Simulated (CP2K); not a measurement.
**PM6 run of [CH7OSi2]− (SMILES C[SiH2]O[SiH2-])**

Aim: the energy change on altering one bond length of [CH7OSi2]− at PM6, from 2 runs. 

The calculation is run with CP2K 2026.2.

2 further runs of the same task are left out: 2 set aside as unsound or not needed.

## Step 1: The molecule

[CH7OSi2]−: 11 atoms, total charge -1, spin state singlet. As SMILES, `C[SiH2]O[SiH2-]`. The coordinates come from a GFN2-xTB relaxation. This is one conformer, not always the lowest.

Bond lengths: C1–Si2 1.895 Å, Si2–O3 1.559 Å, O3–Si4 1.776 Å, C1–H5 1.087 Å, C1–H6 1.086 Å, C1–H7 1.085 Å, Si2–H8 1.483 Å, Si2–H9 1.483 Å, Si4–H10 1.502 Å, Si4–H11 1.502 Å. Some angles: C1–Si2–O3 109.4°, Si2–O3–Si4 131.0°, C1–Si2–H8 106.0°, C1–Si2–H9 105.9°, O3–Si2–H8 114.6°, O3–Si2–H9 115.0°, Si2–C1–H5 109.5°, Si2–C1–H6 111.9°, Si2–C1–H7 111.8°, O3–Si4–H10 98.2°.

## Step 2: The energy at PM6

The input, molecule.pdb:

```
HETATM    1 C    MOL A   1      -0.259   1.935   0.139  1.00  0.00           C
HETATM    2 Si   MOL A   1      -0.366   0.071  -0.184  1.00  0.00          SI
HETATM    3 O    MOL A   1       0.884  -0.633   0.427  1.00  0.00           O
HETATM    4 Si   MOL A   1       1.367  -2.342   0.441  1.00  0.00          SI
HETATM    5 H    MOL A   1      -1.153   2.422  -0.242  1.00  0.00           H
HETATM    6 H    MOL A   1      -0.185   2.158   1.199  1.00  0.00           H
HETATM    7 H    MOL A   1       0.598   2.381  -0.355  1.00  0.00           H
HETATM    8 H    MOL A   1      -1.662  -0.368   0.387  1.00  0.00           H
HETATM    9 H    MOL A   1      -0.514  -0.080  -1.652  1.00  0.00           H
HETATM   10 H    MOL A   1       0.055  -2.933   0.870  1.00  0.00           H
HETATM   11 H    MOL A   1       1.236  -2.611  -1.031  1.00  0.00           H
END
```

The input, calc.inp:

```
&global
   project calc
   run_type ENERGY
   print_level MEDIUM
&end global

&force_eval
   method Quickstep
   &dft
      charge -1
      &qs
         method PM6
         eps_default 1.0E-10
         &se
            &coulomb
               cutoff [angstrom] 50
               rc_range [angstrom] 0
            &end coulomb
            &exchange
               cutoff [angstrom] 50
               rc_range [angstrom] 0
            &end exchange
         &end se
      &end qs
      &poisson
         periodic NONE
         poisson_solver ANALYTIC
      &end poisson
      &scf
         scf_guess ATOMIC
         eps_scf 1.0E-07
         max_scf 80
         added_mos 8
         &diagonalization
            algorithm STANDARD
         &end diagonalization
         &mixing
            method DIRECT_P_MIXING
            alpha 0.4
         &end mixing
      &end scf
      &print
         &moments
            periodic F
            reference COM
            max_moment 1
         &end moments
         &mo ON
            energies T
            occupation_numbers T
            ndigits 6
            &each
               qs_scf 0
            &end each
            add_last NUMERIC
         &end mo
         &hirshfeld OFF
         &end hirshfeld
      &end print
   &end dft
   &subsys
      &cell
         abc 19 21.4 18.9
         periodic NONE
      &end cell
      &topology
         coord_file_name molecule.pdb
         coord_file_format PDB
         conn_file_format OFF
         &center_coordinates
         &end center_coordinates
      &end topology
   &end subsys
&end force_eval
```

On the command line:

```
$ OMP_NUM_THREADS=1 cp2k.psmp calc.inp > calc.out
```

Standard output:

```text
CP2K| version string:                                       CP2K version 2026.2
[...]
 GLOBAL| Method name                                                        CP2K
[...]
 GLOBAL| Run type                                                         ENERGY
[...]
                             - Atoms:                                         11
[...]
                             - Spherical basis functions:                     33
[...]
 Number of electrons:                                                         26
[...]
     1 P_Mix/Diag. 0.40E+00    0.0     0.89868988       -18.0267846132 -1.80E+01
[...]
    27 DIIS/Diag.  0.53E-07    0.0     0.00000004       -24.1600209684 -3.55E-14
  *** SCF run converged in    27 steps ***
  Core-core repulsion energy [eV]:                           1323.82649873629111
  Core Hamiltonian energy [eV]:                             -1073.36987361311049
  Two-electron integral energy [eV]:                        -1815.76845935505480
  Electronic energy [eV]:                                   -1981.25410329063766
  Total energy [eV]:                                         -657.42760455434677
  Atomic reference energy [eV]:                               653.12321709882940
  Heat of formation [kcal/mol]:                               -99.26154066945692
[...]
 SE_DIPOLE| Moment [Debye]          4.33660428      -5.75875415       1.68880087
 SE_DIPOLE| Derivative [a.u.]       0.00000000       0.00000000       0.00000000
 ENERGY| Total FORCE_EVAL ( QS ) energy [hartree]            -24.160020968428128
[...]
```

It took 1.6 s on 1 thread of Intel Xeon Platinum 8259CL at 2.50GHz (Skylake/Cascade Lake), shared host; peak memory 0.19 GiB.

## Step 3: The distorted shape

The input, molecule.pdb:

```
HETATM    1 C    MOL A   1      -0.389   1.891   0.196  1.00  0.00           C
HETATM    2 Si   MOL A   1      -0.496   0.027  -0.127  1.00  0.00          SI
HETATM    3 O    MOL A   1       0.754  -0.677   0.484  1.00  0.00           O
HETATM    4 Si   MOL A   1       1.237  -2.385   0.498  1.00  0.00          SI
HETATM    5 H    MOL A   1      -1.282   2.378  -0.184  1.00  0.00           H
HETATM    6 H    MOL A   1      -0.314   2.114   1.256  1.00  0.00           H
HETATM    7 H    MOL A   1       0.468   2.337  -0.298  1.00  0.00           H
HETATM    8 H    MOL A   1      -1.662  -0.368   0.387  1.00  0.00           H
HETATM    9 H    MOL A   1      -0.643  -0.124  -1.595  1.00  0.00           H
HETATM   10 H    MOL A   1      -0.075  -2.977   0.927  1.00  0.00           H
HETATM   11 H    MOL A   1       1.107  -2.655  -0.974  1.00  0.00           H
END
```

The input, calc.inp:

```
&GLOBAL
  PROJECT calc
  RUN_TYPE ENERGY
  PRINT_LEVEL MEDIUM
&END GLOBAL

&FORCE_EVAL
  METHOD QS
  &DFT
    CHARGE -1
    MULTIPLICITY 1
    ! Quickstep
    &QS
      METHOD PM6
      EPS_DEFAULT 1.0E-10
      &SE
        &COULOMB
          CUTOFF [angstrom] 50
          RC_RANGE [angstrom] 0
        &END COULOMB
        &EXCHANGE
          CUTOFF [angstrom] 50
          RC_RANGE [angstrom] 0
        &END EXCHANGE
      &END SE
    &END QS
    ! cluster boundary conditions
    &POISSON
      PERIODIC NONE
      POISSON_SOLVER ANALYTIC
    &END POISSON
    ! SCF settings
    &SCF
      SCF_GUESS ATOMIC
      EPS_SCF 1.0E-07
      MAX_SCF 80
      ADDED_MOS 8
      &DIAGONALIZATION
        ALGORITHM STANDARD
      &END DIAGONALIZATION
      &MIXING
        METHOD DIRECT_P_MIXING
        ALPHA 0.4
      &END MIXING
    &END SCF
    &PRINT
      &MOMENTS
        PERIODIC F
        REFERENCE COM
        MAX_MOMENT 1
      &END MOMENTS
      &MO ON
        ENERGIES T
        OCCUPATION_NUMBERS T
        NDIGITS 6
        &EACH
          QS_SCF 0
        &END EACH
        ADD_LAST NUMERIC
      &END MO
      &HIRSHFELD OFF
      &END HIRSHFELD
    &END PRINT
  &END DFT
  ! atoms, cell and kinds
  &SUBSYS
    ! vacuum box
    &CELL
      ABC [angstrom] 18.9 21.4 18.9
      PERIODIC NONE
    &END CELL
    &TOPOLOGY
      COORD_FILE_NAME molecule.pdb
      COORD_FILE_FORMAT PDB
      CONN_FILE_FORMAT OFF
      &CENTER_COORDINATES
      &END CENTER_COORDINATES
    &END TOPOLOGY
  &END SUBSYS
&END FORCE_EVAL
```

On the command line:

```
$ OMP_NUM_THREADS=1 cp2k.psmp -i calc.inp -o calc.out
```

Standard output:

```text
CP2K| version string:                                       CP2K version 2026.2
[...]
 GLOBAL| Method name                                                        CP2K
[...]
 GLOBAL| Run type                                                         ENERGY
[...]
                             - Atoms:                                         11
[...]
                             - Spherical basis functions:                     33
[...]
 Number of electrons:                                                         26
[...]
     1 P_Mix/Diag. 0.40E+00    0.0     0.89875082       -17.9804671988 -1.80E+01
[...]
    27 DIIS/Diag.  0.49E-07    0.0     0.00000004       -24.1554602923 -5.68E-14
  *** SCF run converged in    27 steps ***
  Core-core repulsion energy [eV]:                           1329.05778539374342
  Core Hamiltonian energy [eV]:                             -1074.41922032645880
  Two-electron integral energy [eV]:                        -1823.88413462810354
  Electronic energy [eV]:                                   -1986.36128764051068
  Total energy [eV]:                                         -657.30350224676738
  Atomic reference energy [eV]:                               653.12321709882940
  Heat of formation [kcal/mol]:                               -96.39967324272692
[...]
 SE_DIPOLE| Moment [Debye]          4.33781804      -5.72951819       1.66203407
 SE_DIPOLE| Derivative [a.u.]       0.00000000       0.00000000       0.00000000
 ENERGY| Total FORCE_EVAL ( QS ) energy [hartree]            -24.155460292343676
[...]
```

It took 1.8 s on 1 thread of Intel Xeon Platinum 8259CL at 2.50GHz (Skylake/Cascade Lake), shared host; peak memory 0.18 GiB.

## Step 4: Outcome

Level: PM6.

```
                                                          quantity           value
                                         first shape: total energy    -24.16002 Eh
                                          first shape: HOMO energy        -2.41 eV
                                          first shape: LUMO energy         3.79 eV
                                        first shape: HOMO–LUMO gap         6.20 eV
                                    first shape: heat of formation  -99.3 kcal/mol
                                     distorted shape: total energy    -24.15546 Eh
                                      distorted shape: HOMO energy        -2.41 eV
                                      distorted shape: LUMO energy         3.81 eV
                                    distorted shape: HOMO–LUMO gap         6.22 eV
                                distorted shape: heat of formation  -96.4 kcal/mol
energy change with the Si2–H8 bond shortened from 1.483 to 1.334 Å        0.124 eV
```

What this shows: With the Si2–H8 bond shortened from 1.483 to 1.334 Å the energy rises by 0.12 eV (12.0 kJ/mol). The first shape isn't relaxed at this level, so the change isn't measured from a minimum.
